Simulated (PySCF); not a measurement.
# Ce(Cp)2(BH4): forces at shaken geometries

Aim: move all atoms of relaxed Ce(Cp)2(BH4) at random and read energies and forces. It is a constructed species; whether it can be made isn't addressed.

The runs use PySCF 2.14.0; PBE0, Ce lcecp-1-SVP with ECP47, C def2-SVP, H def2-SVP, B def2-SVP; scalar-relativistic core potentials, no spin–orbit coupling.

3 further runs of the same task are left out: 2 for a known fault of the program, 1 that didn't finish.

### 1 The starting structure

26 atoms, charge 0, spin multiplicity 1.

Bond lengths: Ce1–C2 2.800 Å, Ce1–C3 2.810 Å, Ce1–C4 2.792 Å, Ce1–C5 2.781 Å, Ce1–C6 2.795 Å, Ce1–C12 2.789 Å, Ce1–C13 2.803 Å, Ce1–C14 2.797 Å, Ce1–C15 2.793 Å, Ce1–C16 2.798 Å, Ce1–B22 2.610 Å, Ce1–H24 2.442 Å, Ce1–H25 2.447 Å, Ce1–H26 2.385 Å, C2–C3 1.418 Å, C2–C6 1.417 Å, C2–H7 1.092 Å, C3–C4 1.413 Å and more. Angles: C2–Ce1–C3 29.3°, C2–Ce1–C4 48.3°, C2–Ce1–C5 48.4°, C2–Ce1–C6 29.3°, C2–Ce1–C12 131.8°, C2–Ce1–C13 150.1°, C2–Ce1–C14 125.8°, C2–Ce1–C15 102.0°, C2–Ce1–C16 105.0°, C2–Ce1–B22 117.6°, C2–Ce1–H24 89.5°, C2–Ce1–H25 132.0°, C2–Ce1–H26 124.5°, C3–Ce1–C4 29.2°, C3–Ce1–C5 48.4°, C3–Ce1–C6 48.4°, C3–Ce1–C12 142.8°, C3–Ce1–C13 172.1° and more.

Geometry (Å):

```
atom    x (Å)    y (Å)    z (Å)
 Ce1   0.0023  -0.1893  -0.3976
  C2   2.3194  -1.2231   0.7873
  C3   2.8009  -0.4024  -0.2643
  C4   2.5129   0.9408   0.0664
  C5   1.8602   0.9537   1.3279
  C6   1.7492  -0.3834   1.7760
  H7   2.4244  -2.3081   0.8520
  H8   3.3166  -0.7429  -1.1623
  H9   2.7762   1.8153  -0.5306
 H10   1.5455   1.8420   1.8777
 H11   1.3227  -0.7089   2.7254
 C12  -2.1753   1.1905   0.6675
 C13  -2.7502   0.3333  -0.3048
 C14  -2.6183  -0.9955   0.1553
 C15  -1.9713  -0.9620   1.4207
 C16  -1.7078   0.3898   1.7393
 H17  -2.1502   2.2809   0.6234
 H18  -3.2139   0.6448  -1.2410
 H19  -2.9859  -1.8872  -0.3558
 H20  -1.7646  -1.8224   2.0596
 H21  -1.2469   0.7543   2.6576
 B22  -0.0095   0.0908  -2.9922
 H23  -0.0124   0.2655  -4.1899
 H24   1.0093  -0.5139  -2.5988
 H25  -1.0107  -0.5414  -2.5972
 H26  -0.0228   1.1790  -2.3511
```

Formal oxidation states: Ce +3. Ligands: Cp is cyclopentadienyl. Each metal's 1 4f electrons lie in its core potential, so multiplicities, spins and levels count the valence alone. An earlier session relaxed this geometry at PBE0, Ce lcecp-1-SVP with ECP47, C def2-SVP, H def2-SVP, B def2-SVP (singlet, point group C1).

Its energy there is -445.860361 Eh.

### 2 Atoms moved at random, σ = 0.03 Å

File run.py (the lines that set the calculation):

```python
mol = gto.M(atom='''
Ce    -0.00256    -0.17651    -0.41320
C      2.29402    -1.21049     0.76392
C      2.77573    -0.40995    -0.24122
C      2.46615     0.91793     0.12571
C      1.80920     0.94023     1.39345
C      1.76278    -0.37856     1.80397
H      2.41395    -2.32964     0.81476
H      3.29268    -0.75796    -1.14128
H      2.79060     1.78840    -0.55407
H      1.61044     1.85391     1.87951
H      1.29991    -0.69444     2.74051
C     -2.19988     1.17795     0.63273
C     -2.74229     0.32521    -0.35477
C     -2.56241    -0.99805     0.14459
C     -2.00283    -0.98545     1.40610
C     -1.71603     0.39663     1.72435
H     -2.12427     2.29130     0.64392
H     -3.21444     0.65739    -1.23304
H     -2.95444    -1.89433    -0.42629
H     -1.75387    -1.77584     2.06131
H     -1.25759     0.78254     2.69792
B      0.02631     0.06795    -3.03890
H      0.01836     0.24217    -4.17412
H      0.98475    -0.51495    -2.55043
H     -1.00761    -0.51407    -2.57702
H     -0.00665     1.19863    -2.37791''',
    basis={'Ce': 'lcecp-1-SVP', 'C': 'def2-SVP', 'H': 'def2-SVP', 'B': 'def2-SVP'},
    ecp={'Ce': 'lcecp-1-SVP'},
    charge=0, spin=0)
mf = dft.RKS(mol, xc='PBE0')
mf.grids.atom_grid = (50, 194)  # f atoms: unpruned, at least (60, 302)
mf = mf.density_fit()  # fitting sets: Ce AutoAux, C def2-universal-JKFIT, H def2-universal-JKFIT, B def2-universal-JKFIT
mf.conv_tol = 1e-08; mf.max_cycle = 55
mf.kernel(dm0)  # dm0: the density of the relaxed state
```

The run is started by

```console
> OMP_NUM_THREADS=4 python run.py
```

The log of the run:

```text
init E= -445.814151272245
  HOMO = -0.259174954020583  LUMO = -0.08451522814293  gap/eV = 4.75273
cycle= 1 E= -445.83191730428  delta_E= -0.0178  |g|= 0.113  |ddm|= 0.527
  HOMO = -0.232178434466773  LUMO = -0.0611360328264805  gap/eV = 4.65430
cycle= 2 E= -445.82882988555  delta_E= 0.00309  |g|= 0.161  |ddm|= 0.403
  HOMO = -0.239304236068532  LUMO = -0.0654893367825  gap/eV = 4.72974
cycle= 3 E= -445.835663057031  delta_E= -0.00683  |g|= 0.0184  |ddm|= 0.233
  HOMO = -0.240117838338364  LUMO = -0.0663453988871066  gap/eV = 4.72859
cycle= 4 E= -445.835740317874  delta_E= -7.73e-05  |g|= 0.00829  |ddm|= 0.0363
  HOMO = -0.240113280067416  LUMO = -0.0662177950292708  gap/eV = 4.73194
cycle= 5 E= -445.835758546597  delta_E= -1.82e-05  |g|= 0.00109  |ddm|= 0.0139
  HOMO = -0.240111455207783  LUMO = -0.066234377445106  gap/eV = 4.73144
cycle= 6 E= -445.835758748566  delta_E= -2.02e-07  |g|= 0.00083  |ddm|= 0.00368
  HOMO = -0.240129511380809  LUMO = -0.0662471270059033  gap/eV = 4.73158
cycle= 7 E= -445.835758941919  delta_E= -1.93e-07  |g|= 0.00015  |ddm|= 0.00159
  HOMO = -0.240128382201894  LUMO = -0.0662461068279878  gap/eV = 4.73158
cycle= 8 E= -445.835758948755  delta_E= -6.84e-09  |g|= 3.49e-05  |ddm|= 0.000362
  HOMO = -0.240126062474184  LUMO = -0.0662432398828035  gap/eV = 4.73159
Extra cycle  E= -445.835758948869  delta_E= -1.15e-10  |g|= 3.57e-05  |ddm|= 0.00018
converged SCF energy = -445.835758948869
```

Wall time 28 s (4 threads of Arm Neoverse V1, shared host).

It gives: E = -445.835759 Eh (+0.669 eV from the relaxed state), HOMO -6.53 eV, LUMO -1.80 eV, Mulliken charge on Ce1 +0.84 e, largest force component 2.522 eV/Å. 

```
atom      Fx      Fy  Fz (eV/Å)
 Ce1  -0.037   0.102      0.057
  C2  -0.417  -2.305      2.007
  C3   0.360   0.980     -0.979
  C4   0.969   1.767     -1.989
  C5   1.437  -0.122     -2.045
  C6  -0.795  -1.308      0.446
  H7  -0.194   1.080      0.059
  H8  -0.086   0.227      0.093
  H9  -0.671  -1.039      1.315
 H10  -0.619   0.996      1.003
 H11   0.142  -0.276     -0.006
 C12   0.579   0.986      0.862
 C13   1.026  -0.389      2.042
 C14  -1.936  -1.294     -2.517
 C15   1.067   2.522      0.710
 C16  -0.004  -0.321      0.649
 H17  -0.261  -0.750     -0.289
 H18  -0.635   0.195     -1.413
 H19   0.526   0.829      0.771
 H20   0.134  -1.261      0.630
 H21  -0.667  -0.528     -1.457
 B22  -0.833   0.519      2.400
 H23   0.057   0.107     -1.596
 H24   0.526  -0.269     -0.135
 H25   0.251   0.064     -0.320
 H26   0.080  -0.512     -0.300
```

### 3 Atoms moved at random, σ = 0.15 Å

File run.py (the lines that set the calculation):

```python
mol = gto.M(atom='''
Ce    -0.00647    -0.23709    -0.38897
C      2.59705    -1.32754     0.72659
C      3.07841    -0.26233    -0.23632
C      2.45620     1.10680     0.08310
C      2.11251     0.82652     1.41925
C      1.56987    -0.39810     1.90493
H      2.36933    -2.19266     0.76299
H      3.29913    -1.10730    -1.17840
H      2.72575     1.71384    -0.69378
H      1.44252     1.94946     1.90683
H      1.40670    -0.81329     2.69454
C     -1.91931     1.08175     0.80961
C     -2.83999     0.21684    -0.37888
C     -2.67870    -0.63200     0.29958
C     -2.04628    -1.09523     1.57518
C     -1.74180     0.41703     1.82246
H     -2.24796     2.14281     0.70442
H     -3.42558     0.66671    -1.28130
H     -3.10882    -1.64094    -0.51589
H     -2.04679    -1.94723     2.00201
H     -1.33137     0.68115     2.46683
B      0.08861     0.25750    -2.92765
H      0.06554     0.29520    -4.27275
H      1.08210    -0.32170    -2.60532
H     -1.17570    -0.67533    -2.54446
H      0.27505     1.29514    -2.40410''',
    basis={'Ce': 'lcecp-1-SVP', 'C': 'def2-SVP', 'H': 'def2-SVP', 'B': 'def2-SVP'},
    ecp={'Ce': 'lcecp-1-SVP'},
    charge=0, spin=0)
mf = dft.RKS(mol, xc='PBE0')
mf.grids.atom_grid = (50, 194)  # f atoms: unpruned, at least (60, 302)
mf = mf.density_fit()  # fitting sets: Ce AutoAux, C def2-universal-JKFIT, H def2-universal-JKFIT, B def2-universal-JKFIT
mf.conv_tol = 1e-08; mf.max_cycle = 55
mf.kernel(dm0)  # dm0: the density of the relaxed state
```

The run is started by

```console
> OMP_NUM_THREADS=4 python run.py
```

The log of the run:

```text
init E= -444.512498828676
  HOMO = -0.492743455941243  LUMO = -0.327882496980946  gap/eV = 4.48610
cycle= 1 E= -444.80408322917  delta_E= -0.292  |g|= 0.932  |ddm|=    4
  HOMO = -0.106940081139172  LUMO = -0.0359422819384125  gap/eV = 1.93195
cycle= 2 E= -444.527306443588  delta_E= 0.277  |g|= 1.38  |ddm|= 4.32
  HOMO = -0.21406325367021  LUMO = -0.0693123183857871  gap/eV = 3.93887
cycle= 3 E= -445.044979661581  delta_E= -0.518  |g|= 0.21  |ddm|= 2.31
  HOMO = -0.227155284766683  LUMO = -0.0808234723092962  gap/eV = 3.98189
cycle= 4 E= -445.054533077857  delta_E= -0.00955  |g|= 0.101  |ddm|= 0.446
  HOMO = -0.225632647792288  LUMO = -0.0808827639209895  gap/eV = 3.93884
cycle= 5 E= -445.057226251818  delta_E= -0.00269  |g|= 0.0333  |ddm|= 0.176
  HOMO = -0.225911461904518  LUMO = -0.0787677492678007  gap/eV = 4.00398
cycle= 6 E= -445.057530216828  delta_E= -0.000304  |g|= 0.00925  |ddm|= 0.059
  HOMO = -0.225859176616938  LUMO = -0.0791745763640712  gap/eV = 3.99149
cycle= 7 E= -445.057553052843  delta_E= -2.28e-05  |g|= 0.00345  |ddm|= 0.0173
  HOMO = -0.225815190227394  LUMO = -0.0793264652124819  gap/eV = 3.98616
cycle= 8 E= -445.057556219703  delta_E= -3.17e-06  |g|= 0.000983  |ddm|= 0.00582
  HOMO = -0.225851878909662  LUMO = -0.0792612225899401  gap/eV = 3.98893
cycle= 9 E= -445.057556521839  delta_E= -3.02e-07  |g|= 0.000322  |ddm|= 0.00202
  HOMO = -0.225854018063508  LUMO = -0.0792567829289919  gap/eV = 3.98911
cycle= 10 E= -445.057556552707  delta_E= -3.09e-08  |g|= 0.000131  |ddm|= 0.000727
  HOMO = -0.225845740774282  LUMO = -0.0792576869333512  gap/eV = 3.98886
cycle= 11 E= -445.057556557723  delta_E= -5.02e-09  |g|= 3.84e-05  |ddm|= 0.000298
  HOMO = -0.225850369238563  LUMO = -0.0792588016689812  gap/eV = 3.98896
Extra cycle  E= -445.057556557139  delta_E= 5.85e-10  |g|= 6.04e-05  |ddm|= 0.000193
converged SCF energy = -445.057556557139
```

Wall time 31 s (4 threads of Arm Neoverse V1, shared host).

Result: E = -445.057557 Eh (+21.845 eV from the relaxed state), HOMO -6.15 eV, LUMO -2.16 eV, Mulliken charge on Ce1 +0.93 e, largest force component 32.116 eV/Å. 

```
atom      Fx       Fy  Fz (eV/Å)
 Ce1   0.793   -0.151      0.954
  C2  -0.069   18.196      0.537
  C3  -3.066   -7.061      0.013
  C4   2.240   -7.663      1.117
  C5  -6.634    6.115      2.707
  C6   7.719    3.533    -14.833
  H7  -1.823  -12.824     -0.139
  H8   0.087    3.759      1.649
  H9   0.440    3.406     -1.091
 H10   2.319   -3.109     -0.869
 H11  -2.312   -4.516     10.369
 C12  -4.870    9.801    -10.910
 C13  -1.325   25.579    -13.134
 C14   0.108  -32.116     11.760
 C15  -0.065   12.953     -6.702
 C16  -8.688  -16.857     -9.505
 H17   1.324   -0.171      0.602
 H18   1.588   -1.064      1.823
 H19   0.560    0.657      2.439
 H20  -0.038   -6.358      3.557
 H21  11.740    7.966     19.798
 B22  -2.135   -2.373     -3.605
 H23  -0.043    0.117      2.276
 H24   0.656   -1.125      0.466
 H25   2.316    1.928     -0.271
 H26  -0.820    1.378      0.991
```

### 4 Atoms moved at random, σ = 0.06 Å

File run.py (the lines that set the calculation):

```python
mol = gto.M(atom='''
Ce     0.07633    -0.07489    -0.44707
C      2.31695    -1.28413     0.91930
C      2.88236    -0.43295    -0.24862
C      2.47305     0.95968     0.05526
C      1.90370     1.06329     1.25879
C      1.80618    -0.35483     1.79425
H      2.45369    -2.43563     0.80079
H      3.27764    -0.79321    -1.07319
H      2.72576     1.80052    -0.51552
H      1.58737     1.81084     1.80354
H      1.31312    -0.67396     2.74126
C     -2.19155     1.23016     0.63281
C     -2.67501     0.28308    -0.20096
C     -2.69308    -1.00006     0.14812
C     -1.91701    -0.93670     1.41461
C     -1.77835     0.39818     1.81535
H     -2.20680     2.18559     0.56613
H     -3.17280     0.62275    -1.36769
H     -3.05701    -1.77751    -0.34146
H     -1.73621    -1.77673     2.05350
H     -1.23662     0.74850     2.66574
B     -0.03710     0.19563    -3.01312
H      0.01511     0.14584    -4.20777
H      1.00817    -0.64407    -2.60419
H     -1.08895    -0.45516    -2.62169
H     -0.04895     1.19578    -2.27769''',
    basis={'Ce': 'lcecp-1-SVP', 'C': 'def2-SVP', 'H': 'def2-SVP', 'B': 'def2-SVP'},
    ecp={'Ce': 'lcecp-1-SVP'},
    charge=0, spin=0)
mf = dft.RKS(mol, xc='PBE0')
mf.grids.atom_grid = (50, 194)  # f atoms: unpruned, at least (60, 302)
mf = mf.density_fit()  # fitting sets: Ce AutoAux, C def2-universal-JKFIT, H def2-universal-JKFIT, B def2-universal-JKFIT
mf.conv_tol = 1e-08; mf.max_cycle = 55
mf.kernel(dm0)  # dm0: the density of the relaxed state
```

The run is started by

```console
> OMP_NUM_THREADS=4 python run.py
```

The log of the run:

```text
init E= -445.696186362303
  HOMO = -0.258282318333764  LUMO = -0.0937181121025912  gap/eV = 4.47802
cycle= 1 E= -445.687292543959  delta_E= 0.00889  |g|= 0.252  |ddm|= 1.36
  HOMO = -0.219546199152724  LUMO = -0.0668048621330737  gap/eV = 4.15630
cycle= 2 E= -445.670976639285  delta_E= 0.0163  |g|= 0.362  |ddm|= 1.04
  HOMO = -0.232145249975986  LUMO = -0.0710787713059808  gap/eV = 4.38284
cycle= 3 E= -445.705915585429  delta_E= -0.0349  |g|= 0.0565  |ddm|= 0.627
  HOMO = -0.233824195959409  LUMO = -0.0726274092130801  gap/eV = 4.38639
cycle= 4 E= -445.706672287969  delta_E= -0.000757  |g|= 0.022  |ddm|= 0.108
  HOMO = -0.233218904714562  LUMO = -0.0720325314375039  gap/eV = 4.38610
cycle= 5 E= -445.706798875167  delta_E= -0.000127  |g|= 0.00435  |ddm|= 0.0355
  HOMO = -0.233174518072923  LUMO = -0.071984714801733  gap/eV = 4.38620
cycle= 6 E= -445.706802961578  delta_E= -4.09e-06  |g|= 0.00228  |ddm|= 0.0112
  HOMO = -0.233282086771766  LUMO = -0.0720532177874471  gap/eV = 4.38726
cycle= 7 E= -445.706804404618  delta_E= -1.44e-06  |g|= 0.000578  |ddm|= 0.0044
  HOMO = -0.233275561576601  LUMO = -0.0720540219219838  gap/eV = 4.38706
cycle= 8 E= -445.706804499235  delta_E= -9.46e-08  |g|= 0.000157  |ddm|= 0.00106
  HOMO = -0.233270147847673  LUMO = -0.0720509227829229  gap/eV = 4.38700
cycle= 9 E= -445.706804506126  delta_E= -6.89e-09  |g|= 7.05e-05  |ddm|= 0.000339
  HOMO = -0.233272381537715  LUMO = -0.072050841246579  gap/eV = 4.38706
Extra cycle  E= -445.706804504106  delta_E= 2.02e-09  |g|= 0.000112  |ddm|= 0.000294
converged SCF energy = -445.706804504106
```

Wall time 29 s (4 threads of Arm Neoverse V1, shared host).

Read off: E = -445.706805 Eh (+4.178 eV from the relaxed state), HOMO -6.35 eV, LUMO -1.96 eV, Mulliken charge on Ce1 +0.86 e, largest force component 8.764 eV/Å. 

```
atom      Fx      Fy  Fz (eV/Å)
 Ce1  -0.854  -1.031      1.091
  C2   2.555   0.642     -4.765
  C3  -4.883   2.214      6.944
  C4   2.967  -2.965     -2.397
  C5  -0.069  -7.854      1.223
  C6  -1.310   1.534      1.300
  H7  -0.540   2.100      1.043
  H8   2.329  -1.760     -4.479
  H9   0.536   1.339     -1.322
 H10  -1.672   4.593      2.823
 H11   0.321   0.604     -0.440
 C12   1.952  -7.341      4.567
 C13  -4.482   3.439     -8.764
 C14   4.402   1.739      5.172
 C15  -1.649  -0.420     -0.438
 C16   0.296   0.985     -3.058
 H17  -0.194   6.962     -0.575
 H18   1.406  -0.902      3.603
 H19  -1.677  -3.892     -2.358
 H20   0.229  -0.678      0.531
 H21   0.250   0.275      0.895
 B22   0.335  -2.641      0.668
 H23  -0.017   0.677     -0.289
 H24  -1.234   1.341     -0.171
 H25   0.699   0.446     -0.106
 H26   0.304   0.594     -0.700
```

### 5 The displacements side by side

| σ (Å) | energy rise (eV) | harmonic estimate −½ F·u (eV) | largest force component (eV/Å) |
| --- | --- | --- | --- |
| 0.03 | 0.669 | 0.663 | 2.52 |
| 0.15 | 21.845 | 20.641 | 32.12 |
| 0.06 | 4.178 | 4.088 | 8.76 |

Every displacement raises the energy. For a harmonic well the rise equals −½ F·u; the two differ by at most 6 % here (a move with σ = 0.15 Å), from anharmonicity, the grid and the small forces left at the relaxed point. The largest moves cost over 1 eV, far outside the harmonic range, so agreement there can come from errors that cancel between squeezed and stretched bonds. These are double-zeta-type bases without diffuse functions. Spin–orbit coupling is left out. The core potential fixes the 4f count, so no charge can pass from the ligands into that shell.
